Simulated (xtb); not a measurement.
**One shape, several levels: PdN2H8 (trans-PdH2(NH3)2)**

Wanted: a comparison of 3 runs (GFN2-xTB, GFN0-xTB, GFN1-xTB) of PdN2H8 (trans-PdH2(NH3)2). 

Program for the calculation: xtb 6.7.1.

3 further runs of the same task are left out: 3 set aside as unsound or not needed.

## (1) The molecule

PdN2H8: 11 atoms, total charge 0, spin state singlet. As SMILES, `[H][Pd]([H])(<-[NH3])<-[NH3]`. Geometry: a GFN2-xTB relaxation, a rough one for these elements and not checked as a minimum.

Bond lengths: Pd1–N3 2.062 Å, Pd1–N8 2.062 Å, Pd1–H2 1.660 Å, N3–H4 1.017 Å, N3–H5 1.018 Å, N3–H6 1.021 Å, Pd1–H7 1.661 Å, N8–H9 1.022 Å, N8–H10 1.018 Å, N8–H11 1.017 Å. Some angles: N3–Pd1–N8 179.9°, Pd1–N3–H4 111.8°, Pd1–N3–H5 111.0°, Pd1–N3–H6 104.3°, N3–Pd1–H7 90.3°, H2–Pd1–N3 89.8°, H2–Pd1–N8 90.3°, H7–Pd1–N8 89.7°, Pd1–N8–H9 104.6°, Pd1–N8–H10 110.2°.

## (2) Energy and gradient at GFN2-xTB (run 1)

struc.tmol

```
$coord
      0.005782561941      0.000170075351     -0.004365267348  pd
      3.141726373974      0.035281186747      0.039646454095  h
     -0.022601124451      3.896785344330     -0.059186222223  n
     -1.641983029687      4.588028263456     -0.831196035917  h
      1.509947865360      4.585382646882     -0.996055743029  h
      0.077762230028      4.401039863425      1.801381428300  h
     -3.133147017368     -0.037624447141     -0.050134434086  h
      0.029347446715     -3.896161734708      0.057844516675  n
     -0.222137305950     -4.415458473756     -1.784770735664  h
     -1.437798121922     -4.553635247988      1.115014002574  h
      1.693119018620     -4.603788579336      0.711803139363  h
$end
```

The run is started by

```bash
$ xtb struc.tmol --grad -u 0 --json -P 1 > out.txt
```

The log of the run:

```text
* xtb version 6.7.1
[...]
          :  # basis functions                  26          :
[...]
          :  # electrons                        28          :
[...]
          :  Hamiltonian                  GFN2-xTB          :
[...]
          :  net charge                          0          :
          :  unpaired electrons                  0          :
[...]
   *** convergence criteria satisfied after 11 iterations ***
[...]
         ::                     SUMMARY                     ::
         :::::::::::::::::::::::::::::::::::::::::::::::::::::
         :: total energy             -14.454986168284 Eh    ::
         :: gradient norm              0.000540216262 Eh/a0 ::
         :: HOMO-LUMO gap              3.555390168906 eV    ::
         ::.................................................::
         :: SCC energy               -14.566945340135 Eh    ::
         :: -> isotropic ES            0.054395590186 Eh    ::
         :: -> anisotropic ES          0.014774174863 Eh    ::
         :: -> anisotropic XC         -0.011894718783 Eh    ::
         :: -> dispersion             -0.004782020578 Eh    ::
         :: repulsion energy           0.111959171851 Eh    ::
         :: add. restraining           0.000000000000 Eh    ::
         :: total charge              -0.000000000000 e     ::
         :::::::::::::::::::::::::::::::::::::::::::::::::::::
[...]
        14        2.0000           -0.3244940              -8.8299 (HOMO)
        15                         -0.1938358              -5.2745 (LUMO)
[...]
     #   Z          covCN         q      C6AA      α(0)
     1  46          3.321    -0.614   299.842    35.711
     2   1          0.863    -0.101     5.644     3.721
     3   7          3.377    -0.196    25.245     7.462
     4   1          0.860     0.201     1.101     1.644
     5   1          0.860     0.201     1.099     1.642
     6   1          0.860     0.203     1.090     1.636
     7   1          0.862    -0.103     5.715     3.744
     8   7          3.377    -0.196    25.244     7.462
     9   1          0.860     0.203     1.091     1.636
    10   1          0.860     0.202     1.097     1.641
    11   1          0.860     0.201     1.102     1.645
[...]
          | TOTAL ENERGY              -14.454986168284 Eh   |
          | GRADIENT NORM               0.000540216262 Eh/α |
          | HOMO-LUMO GAP               3.555390168906 eV   |
           -------------------------------------------------
[...]
```

Standard error:

```text
normal termination of xtb
```

It took 0.022 s on 1 thread of Arm Neoverse V1, shared host.

## (3) Energy and gradient at GFN0-xTB (run 2)

start.xyz

```xyz
11
start
Pd     0.00306000     0.00009000    -0.00231000
H      1.66253000     0.01867000     0.02098000
N     -0.01196000     2.06209000    -0.03132000
H     -0.86890000     2.42788000    -0.43985000
H      0.79903000     2.42648000    -0.52709000
H      0.04115000     2.32893000     0.95325000
H     -1.65799000    -0.01991000    -0.02653000
N      0.01553000    -2.06176000     0.03061000
H     -0.11755000    -2.33656000    -0.94446000
H     -0.76085000    -2.40968000     0.59004000
H      0.89596000    -2.43622000     0.37667000
```

The run is started by

```bash
$ xtb start.xyz --grad --gfn 0 > start.out 2> xtb.err
```

The log of the run:

```text
* xtb version 6.7.1
[...]
          :  # basis functions                  34          :
[...]
          :  # electrons                        28          :
[...]
 Zeroth order Hamiltonian       ...        0 min,  0.000 sec ( 14.539%)
[...]
         ::                     SUMMARY                     ::
         :::::::::::::::::::::::::::::::::::::::::::::::::::::
         :: total energy             -14.439687997006 Eh    ::
         :: gradient norm              0.044136815499 Eh/a0 ::
         :: HOMO-LUMO gap              3.924821402106 eV    ::
         ::.................................................::
         :: H0 energy                -14.353299882803 Eh    ::
         :: repulsion energy           0.123608559600 Eh    ::
         :: electrostat energy        -0.207712195906 Eh    ::
         :: -> Gsolv                   0.000000000000 Eh    ::
         ::    -> Gsasa                0.000000000000 Eh    ::
         ::    -> Gshift               0.000000000000 Eh    ::
         :: dispersion energy         -0.002284477897 Eh    ::
         :: short-range corr.          0.000000000000 Eh    ::
         :: add. restraining           0.000000000000 Eh    ::
         :: total charge               0.000000000000 e     ::
         :::::::::::::::::::::::::::::::::::::::::::::::::::::
[...]
        14        2.0000           -0.3891637             -10.5897 (HOMO)
        15                         -0.2449291              -6.6649 (LUMO)
[...]
     #   Z          covCN         q      C6AA      α(0)
     1  46          3.321     0.588   230.617    31.614
     2   1          0.863    -0.016     3.376     2.878
     3   7          3.377    -1.457    81.451    13.514
     4   1          0.860     0.397     0.485     1.090
     5   1          0.860     0.396     0.487     1.093
     6   1          0.860     0.387     0.503     1.111
     7   1          0.862    -0.017     3.390     2.884
     8   7          3.377    -1.457    81.421    13.511
     9   1          0.860     0.387     0.503     1.111
    10   1          0.860     0.395     0.488     1.095
    11   1          0.860     0.398     0.484     1.089
[...]
          | TOTAL ENERGY              -14.439687997006 Eh   |
          | GRADIENT NORM               0.044136815499 Eh/α |
          | HOMO-LUMO GAP               3.924821402106 eV   |
           -------------------------------------------------
[...]
```

Standard error:

```text
normal termination of xtb
```

Wall time 0.022 s (1 thread of Arm Neoverse V1, shared host).

## (4) Energy and forces at GFN1-xTB (run 3)

input.inp

```
$chrg 0
$spin 0
$end
```

struc.tmol is that of step 2.

The run is started by

```bash
$ xtb struc.tmol --grad --json --gfn 1 -I input.inp | tee out.txt
```

The log of the run:

```text
* xtb version 6.7.1
[...]
          :  # basis functions                  34          :
[...]
          :  # electrons                        28          :
[...]
          :  Hamiltonian                  GFN1-xTB          :
[...]
          :  net charge                          0          :
          :  unpaired electrons                  0          :
[...]
   *** convergence criteria satisfied after 9 iterations ***
[...]
         ::                     SUMMARY                     ::
         :::::::::::::::::::::::::::::::::::::::::::::::::::::
         :: total energy             -15.174223065607 Eh    ::
         :: gradient norm              0.037584394415 Eh/a0 ::
         :: HOMO-LUMO gap              3.646918905103 eV    ::
         ::.................................................::
         :: SCC energy               -15.279683887377 Eh    ::
         :: -> electrostatic           0.047602402397 Eh    ::
         :: repulsion energy           0.108486738836 Eh    ::
         :: dispersion energy         -0.003025917066 Eh    ::
         :: halogen bond corr.         0.000000000000 Eh    ::
         :: add. restraining           0.000000000000 Eh    ::
         :: total charge              -0.000000000000 e     ::
         :::::::::::::::::::::::::::::::::::::::::::::::::::::
[...]
        14        2.0000           -0.3480492              -9.4709 (HOMO)
        15                         -0.2140274              -5.8240 (LUMO)
[...]
     #   Z sym  total        # sym  WBO       # sym  WBO       # sym  WBO
 ---------------------------------------------------------------------------
     1  46      2.722 --     2      0.843     7      0.842     8      0.463
                             3      0.463
     2   1      0.962 --     1      0.843
     3   7      3.321 --     4      0.935     5      0.934     6      0.933
                             1      0.463
     4   1      0.972 --     3      0.935
     5   1      0.971 --     3      0.934
     6   1      0.963 --     3      0.933
     7   1      0.961 --     1      0.842
     8   7      3.321 --    11      0.935    10      0.934     9      0.933
                             1      0.463
     9   1      0.963 --     8      0.933
    10   1      0.971 --     8      0.934
[...]
          | TOTAL ENERGY              -15.174223065607 Eh   |
          | GRADIENT NORM               0.037584394415 Eh/α |
          | HOMO-LUMO GAP               3.646918905103 eV   |
           -------------------------------------------------
[...]
```

Standard error:

```text
normal termination of xtb
```

It took 0.022 s on 1 thread of Arm Neoverse V1, shared host.

## (5) Overview of the runs

| run | level | energy (Eh) | dipole moment (D) | HOMO energy (eV) | LUMO energy (eV) | wall time |
| --- | --- | --- | --- | --- | --- | --- |
| 1 | GFN2-xTB | -14.454986 | 0.04 | -8.83 | -5.27 | 0.022 s |
| 2 | GFN0-xTB | -14.439688 | 0.04 | -10.59 | -6.66 | 0.022 s |
| 3 | GFN1-xTB | -15.174223 | 0.05 | -9.47 | -5.82 | 0.022 s |

## (6) What came out

| quantity | value |
| --- | --- |
| run 3: total energy | -15.17422 Eh |
| run 3: dipole moment | 0.05 D |
| run 3: HOMO energy | -9.47 eV |
| run 3: LUMO energy | -5.82 eV |
| run 3: HOMO–LUMO gap | 3.65 eV |
| run 3: dispersion energy | -7.94 kJ/mol |
| run 3: largest force on an atom | 1.018 eV/Å |

The HOMO–LUMO gap runs from 3.56 eV (GFN2-xTB) to 3.92 eV (GFN0-xTB). Force-field and semi-empirical energies have zeros of their own, so their totals don't compare. All runs together took 0.066 s, the longest 0.022 s.
